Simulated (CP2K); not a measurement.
**C2H5ClSi (SMILES ClC1C[SiH2]1): B3LYP/6-31G(d) (spherical functions)**

Aim: the energy change on altering one bond length of C2H5ClSi at B3LYP/6-31G* (spherical functions), from 2 runs. 

The calculation is run with CP2K 2026.2.

1 further run of the same task is left out (set aside as unsound or not needed).

## Step 1: Starting point

The species is C2H5ClSi (9 atoms), meant as a singlet with charge 0. SMILES: `ClC1C[SiH2]1`. Geometry: relaxed at PBE0-D4/def2-TZVP.

Bond lengths: Cl1–C2 1.761 Å, C2–C3 1.532 Å, C2–Si4 1.855 Å, C3–Si4 1.853 Å, C2–H5 1.084 Å, C3–H6 1.086 Å, C3–H7 1.085 Å, Si4–H8 1.475 Å, Si4–H9 1.478 Å. Some angles: Cl1–C2–C3 117.2°, Cl1–C2–Si4 122.4°, C3–C2–Si4 65.5°, C2–C3–Si4 65.7°, C2–Si4–C3 48.8°, Cl1–C2–H5 110.3°, C3–C2–H5 115.4°, Si4–C2–H5 119.3°, C2–C3–H6 115.0°, C2–C3–H7 116.2°.

## Step 2: A single-point energy at B3LYP/6-31G(d) (spherical functions)

The input, molecule.inp:

```
&GLOBAL
 PROJECT_NAME molecule
 RUN_TYPE ENERGY
 PRINT_LEVEL MEDIUM
&END GLOBAL
&FORCE_EVAL
 METHOD Quickstep
 &DFT
  BASIS_SET_FILE_NAME ./6_31gs.basis
  POTENTIAL_FILE_NAME POTENTIAL
  &QS
   METHOD GAPW
   EPS_DEFAULT 1.0E-10
  &END QS
  &MGRID
   CUTOFF 280
   REL_CUTOFF 50
   NGRIDS 4
  &END MGRID
  ! isolated system
  &POISSON
   PERIODIC NONE
   POISSON_SOLVER MULTIPOLE
  &END POISSON
  &SCF
   SCF_GUESS ATOMIC
   EPS_SCF 1.0E-06
   MAX_SCF 30
   &OT
    MINIMIZER DIIS
    PRECONDITIONER FULL_ALL
   &END OT
   &OUTER_SCF
    EPS_SCF 1.0E-06
    MAX_SCF 10
   &END OUTER_SCF
  &END SCF
  ! functional
  &XC
   &XC_FUNCTIONAL
    &HYB_GGA_XC_B3LYP
    &END HYB_GGA_XC_B3LYP
   &END XC_FUNCTIONAL
   ! exact exchange
   &HF
    FRACTION 0.2
    &SCREENING
     EPS_SCHWARZ 1.0E-10
    &END SCREENING
    &MEMORY
     MAX_MEMORY 1050
    &END MEMORY
   &END HF
  &END XC
  &PRINT
   &MOMENTS
    PERIODIC F
    REFERENCE COM
    MAX_MOMENT 1
   &END MOMENTS
   &MO_CUBES
    NLUMO 5
    NHOMO -1
    WRITE_CUBE F
   &END MO_CUBES
   &LOWDIN ON
   &END LOWDIN
   &HIRSHFELD OFF
   &END HIRSHFELD
  &END PRINT
 &END DFT
 ! atoms, cell and kinds
 &SUBSYS
  ! vacuum box
  &CELL
   ABC 9.7 10.4 11.4
   PERIODIC NONE
  &END CELL
  &COORD
   Cl    -0.610200    -0.416600    -2.254300
   C     -0.442600     0.373500    -0.689900
   C      0.930400     0.305100    -0.014300
   Si    -0.417500    -0.575100     0.903900
   H     -0.899600     1.356600    -0.714500
   H      1.659300    -0.322300    -0.518200
   H      1.345700     1.248900     0.324100
   H     -0.452800    -2.048100     0.838700
   H     -1.023900     0.031800     2.107300
  &END COORD
  &TOPOLOGY
   &CENTER_COORDINATES
   &END CENTER_COORDINATES
  &END TOPOLOGY
  &KIND Cl
   BASIS_SET 6-31Gs
   POTENTIAL ALL
   LEBEDEV_GRID 194
   RADIAL_GRID 100
  &END KIND
  &KIND C
   BASIS_SET 6-31Gs
   POTENTIAL ALL
   LEBEDEV_GRID 194
   RADIAL_GRID 100
  &END KIND
  &KIND Si
   BASIS_SET 6-31Gs
   POTENTIAL ALL
   LEBEDEV_GRID 194
   RADIAL_GRID 100
  &END KIND
  &KIND H
   BASIS_SET 6-31Gs
   POTENTIAL ALL
   LEBEDEV_GRID 194
   RADIAL_GRID 100
  &END KIND
 &END SUBSYS
&END FORCE_EVAL
```

Command:

```sh
$ OMP_NUM_THREADS=1 cp2k.psmp -i molecule.inp > molecule.out 2>&1
```

The log of the run:

```text
CP2K| version string:                                       CP2K version 2026.2
[...]
 GLOBAL| Method name                                                        CP2K
[...]
 GLOBAL| Run type                                                         ENERGY
[...]
 DFT| Spin restricted Kohn-Sham (RKS) calculation                            RKS
 DFT| Multiplicity                                                             1
[...]
 DFT| Charge                                                                   0
[...]
 FUNCTIONAL| HYB_GGA_XC_B3LYP:
[...]
 QS| Method:                                                                GAPW
[...]
 QS| Density cutoff [a.u.]:                                                140.0
[...]
 QS| Relative density cutoff [a.u.]:                                        25.0
[...]
                             - Atoms:                                          9
[...]
                             - Spherical basis functions:                     74
[...]
 Number of electrons:                                                         48
[...]
     1 OT DIIS     0.15E+00    5.3     0.51100693      -782.2571426462 -7.82E+02
[...]
    10 OT DIIS     0.15E+00    1.4     0.00000038      -828.8538851679  2.93E-10
  *** SCF run converged in    10 steps ***
[...]
  Overlap energy of the core charge distribution:               0.00000315965302
  Self energy of the core charge distribution:               -389.78069667388621
  Core Hamiltonian energy:                                   -439.48910293415406
  Hartree energy:                                             106.91839222850612
  Exchange-correlation energy:                                -12.13289157751003
  Hartree-Fock Exchange energy:                               -12.01588826269286
[...]
                     Mulliken Population Analysis
 #  Atom  Element  Kind  Atomic population                           Net charge
       1     Cl       1         17.051430                             -0.051430
       2     C        2          6.362191                             -0.362191
       3     C        2          6.445007                             -0.445007
       4     Si       3         13.633661                              0.366339
       5     H        4          0.796411                              0.203589
       6     H        4          0.802955                              0.197045
       7     H        4          0.819000                              0.181000
       8     H        4          1.040098                             -0.040098
       9     H        4          1.049246                             -0.049246
 # Total charge                             48.000000                  0.000000
[...]
  Dipole moment [Debye]
    X=  0.4733939E+00 Y=  0.6888879E+00 Z=  0.1854453E+01  Total=      2.0341245
[...]
 HOMO - LUMO gap [eV] :    6.588930
 ENERGY| Total FORCE_EVAL ( QS ) energy [hartree]           -828.853885167894532
[...]
```

It took 60 s on 1 thread of Arm Neoverse V2, shared host; peak memory 0.66 GiB.

## Step 3: The distorted shape at the same level

The input, gas.inp:

```
&GLOBAL
    PROJECT gas
    RUN_TYPE ENERGY
    PRINT_LEVEL MEDIUM
&END
&FORCE_EVAL
    METHOD QUICKSTEP
    &DFT
        BASIS_SET_FILE_NAME ./6_31gs.basis
        POTENTIAL_FILE_NAME POTENTIAL
        &QS
            METHOD GAPW
            EPS_DEFAULT 1.0E-10
        &END
        &MGRID
            CUTOFF 280
            REL_CUTOFF 50
            NGRIDS 4
        &END
        &POISSON
            PERIODIC NONE
            POISSON_SOLVER MULTIPOLE
        &END
        &SCF
            SCF_GUESS ATOMIC
            EPS_SCF 1.0E-06
            MAX_SCF 40
            &OT
                MINIMIZER DIIS
                PRECONDITIONER FULL_ALL
            &END
            &OUTER_SCF
                EPS_SCF 1.0E-06
                MAX_SCF 8
            &END
        &END
        &XC
            &XC_FUNCTIONAL
                &HYB_GGA_XC_B3LYP
                &END
            &END
            &HF
                FRACTION 0.2
                &SCREENING
                    EPS_SCHWARZ 1.0E-10
                &END
                &MEMORY
                    MAX_MEMORY 1050
                &END
            &END
        &END
        &PRINT
            &MOMENTS
                PERIODIC F
                REFERENCE COM
                MAX_MOMENT 1
            &END
            &MO_CUBES
                NLUMO 5
                NHOMO -1
                WRITE_CUBE F
            &END
            &LOWDIN ON
            &END
            &HIRSHFELD OFF
            &END
            &MO_MOLDEN ON
                NDIGITS 8
                NLUMO 5
            &END
        &END
    &END
    &SUBSYS
        &CELL
            ABC 9.7 10.7 11.4
            PERIODIC NONE
        &END
        &COORD
            UNIT bohr
            Cl    -0.8940540    -1.3445458    -4.2460653
            C     -0.5773359     0.1485268    -1.2897778
            C      2.0172581     0.0192695    -0.0130788
            Si    -0.5299038    -1.6440674     1.7220677
            H     -1.6999976     2.5636025    -1.3502093
            H      3.3946794    -1.1663446    -0.9653118
            H      2.8020613     1.8027931     0.6264045
            H     -0.5966111    -4.4276340     1.5988576
            H     -1.6758337    -0.4971926     3.9961642
        &END
        &TOPOLOGY
            &CENTER_COORDINATES
            &END
        &END
        &KIND Cl
            BASIS_SET 6-31Gs
            POTENTIAL ALL
            LEBEDEV_GRID 194
            RADIAL_GRID 100
        &END
        &KIND C
            BASIS_SET 6-31Gs
            POTENTIAL ALL
            LEBEDEV_GRID 194
            RADIAL_GRID 100
        &END
        &KIND Si
            BASIS_SET 6-31Gs
            POTENTIAL ALL
            LEBEDEV_GRID 194
            RADIAL_GRID 100
        &END
        &KIND H
            BASIS_SET 6-31Gs
            POTENTIAL ALL
            LEBEDEV_GRID 194
            RADIAL_GRID 100
        &END
    &END
&END
```

Command:

```sh
$ OMP_NUM_THREADS=1 cp2k.psmp gas.inp > gas.out
```

The log of the run, cut to the lines that bear on the results:

```text
CP2K| version string:                                       CP2K version 2026.2
[...]
 GLOBAL| Method name                                                        CP2K
[...]
 GLOBAL| Run type                                                         ENERGY
[...]
 DFT| Spin restricted Kohn-Sham (RKS) calculation                            RKS
 DFT| Multiplicity                                                             1
[...]
 DFT| Charge                                                                   0
[...]
 FUNCTIONAL| HYB_GGA_XC_B3LYP:
[...]
 QS| Method:                                                                GAPW
[...]
 QS| Density cutoff [a.u.]:                                                140.0
[...]
 QS| Relative density cutoff [a.u.]:                                        25.0
[...]
                             - Atoms:                                          9
[...]
                             - Spherical basis functions:                     74
[...]
 Number of electrons:                                                         48
[...]
     1 OT DIIS     0.15E+00    5.1     0.50618937      -782.6496631410 -7.83E+02
[...]
     9 OT DIIS     0.15E+00    1.3     0.00000095      -828.8175200618 -2.46E-09
  *** SCF run converged in     9 steps ***
[...]
  Overlap energy of the core charge distribution:               0.00000214592081
  Self energy of the core charge distribution:               -389.78069667388621
  Core Hamiltonian energy:                                   -439.71929844315474
  Hartree energy:                                             107.12183320500148
  Exchange-correlation energy:                                -12.06399537646192
  Hartree-Fock Exchange energy:                               -11.99509611429127
[...]
                     Mulliken Population Analysis
 #  Atom  Element  Kind  Atomic population                           Net charge
       1     Cl       1         17.037384                             -0.037384
       2     C        2          6.313726                             -0.313726
       3     C        2          6.439521                             -0.439521
       4     Si       3         13.626508                              0.373492
[...]
  Dipole moment [Debye]
    X=  0.6082615E+00 Y=  0.4293378E+00 Z=  0.1861423E+01  Total=      2.0047963
[...]
 HOMO - LUMO gap [eV] :    6.420858
 ENERGY| Total FORCE_EVAL ( QS ) energy [hartree]           -828.817520061815685
[...]
```

It took 72 s on 1 thread of Arm Neoverse V2, shared host; peak memory 0.65 GiB.

## Step 4: What came out

Level: B3LYP/6-31G* (spherical functions).

```
                                                         quantity          value
                                        first shape: total energy  -828.85389 Eh
                                       first shape: dipole moment         2.03 D
                                         first shape: HOMO energy       -6.65 eV
                                         first shape: LUMO energy       -0.06 eV
                                       first shape: HOMO–LUMO gap        6.59 eV
                                    distorted shape: total energy  -828.81752 Eh
                                   distorted shape: dipole moment         2.00 D
                                     distorted shape: HOMO energy       -6.65 eV
                                     distorted shape: LUMO energy       -0.23 eV
                                   distorted shape: HOMO–LUMO gap        6.42 eV
energy change with the C2–H5 bond stretched from 1.084 to 1.410 Å       0.990 eV
```

With the C2–H5 bond stretched from 1.084 to 1.410 Å the energy rises by 0.99 eV (22.8 kcal/mol). The first shape isn't relaxed at this level, so the change isn't measured from a minimum.
